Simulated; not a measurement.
# AsH3O: test of scalar relativity in Python

The task is a test of scalar relativity, for AsH3O. SMILES: O[AsH2].

Computed with an electronic-structure code, driven from Python. The levels of theory stand in the script.

### 1 Starting point

Bond lengths: O1–As2 1.879 Å, O1–H3 0.902 Å, As2–H4 1.490 Å, As2–H5 1.554 Å. Angles: O1–As2–H4 93.9°, O1–As2–H5 93.0°, H4–As2–H5 91.4°, As2–O1–H3 103.9°.

No structure file is read: the coordinates are typed or built in the script.

### 2 The code

File x2c_ash3o.py:

```python
"""Scalar relativity in AsH3O."""

import dft as az
import numpy as np


def main() -> None:
    geometry = (
        az.Crystal.molecule()
        .atom("O", (0.1882, -0.9394, 0.6977))
        .atom("As", (-0.0701, 0.1181, -0.8338))
        .atom("H", (1.0824, -1.0519, 0.7343))
        .atom("H", (-1.5069, 0.3772, -0.5354))
        .atom("H", (0.3564, 1.4222, -0.1043))
    )

    setup = geometry.calculation().functional("pbe").forces()
    # a set contracted for a scalar-relativistic Hamiltonian goes with the relativistic run
    sets = {"none": "cc-pVTZ", "scalar": "cc-pVTZ-DK"}
    found = {kind: setup.basis(gaussian=basis).pseudopotentials(relativity=kind).run(threads=1, pin="off").report for kind, basis in sets.items()}
    for kind, each in found.items():
        dipole = 4.803205 * np.linalg.norm(each["charge_distribution"]["dipole_moment_e_ang"])
        print(f"{kind:7s} E = {each['free_energy_ev']:.4f} eV  dipole {dipole:.3f} D  largest force component {np.abs(each['forces_ev_ang']).max():.4f} eV/A")
    print(f"relativity lowers the total energy by {found['none']['free_energy_ev'] - found['scalar']['free_energy_ev']:.3f} eV")


if __name__ == "__main__":
    main()
```

### 3 Launch

Run with:

```bash
> python x2c_ash3o.py
```

Output:

```text
none    E = -62927.3569 eV  dipole 1.309 D  largest force component 4.4406 eV/A
scalar  E = -63606.3813 eV  dipole 1.383 D  largest force component 4.4540 eV/A
relativity lowers the total energy by 679.024 eV
```

It took 5.3 s on 1 thread of Arm Neoverse V1, shared host; peak memory 0.19 GiB.

### 4 The engine's runs

The 2 runs, in the order started:

```
run       basis  relativity  energy (eV)  SCF cycles  CPU time (s)
  1     cc-pVTZ        none  -62927.3569          19           2.4
  2  cc-pVTZ-DK      scalar  -63606.3813          19           2.4
```

### 5 Summary of results

| quantity | value |
| --- | --- |
| relativistic lowering of the total energy | 679.024 eV |
| runs compared | 2 |

The total moves by -679.0 eV, nearly all in the cores, and the dipole from 1.31 to 1.38 D. The geometry is a force-field or estimated start, not a minimum of this method. The basis set changes with the Hamiltonian (a set recontracted for scalar relativity), and most of the change in the total lies in the cores.
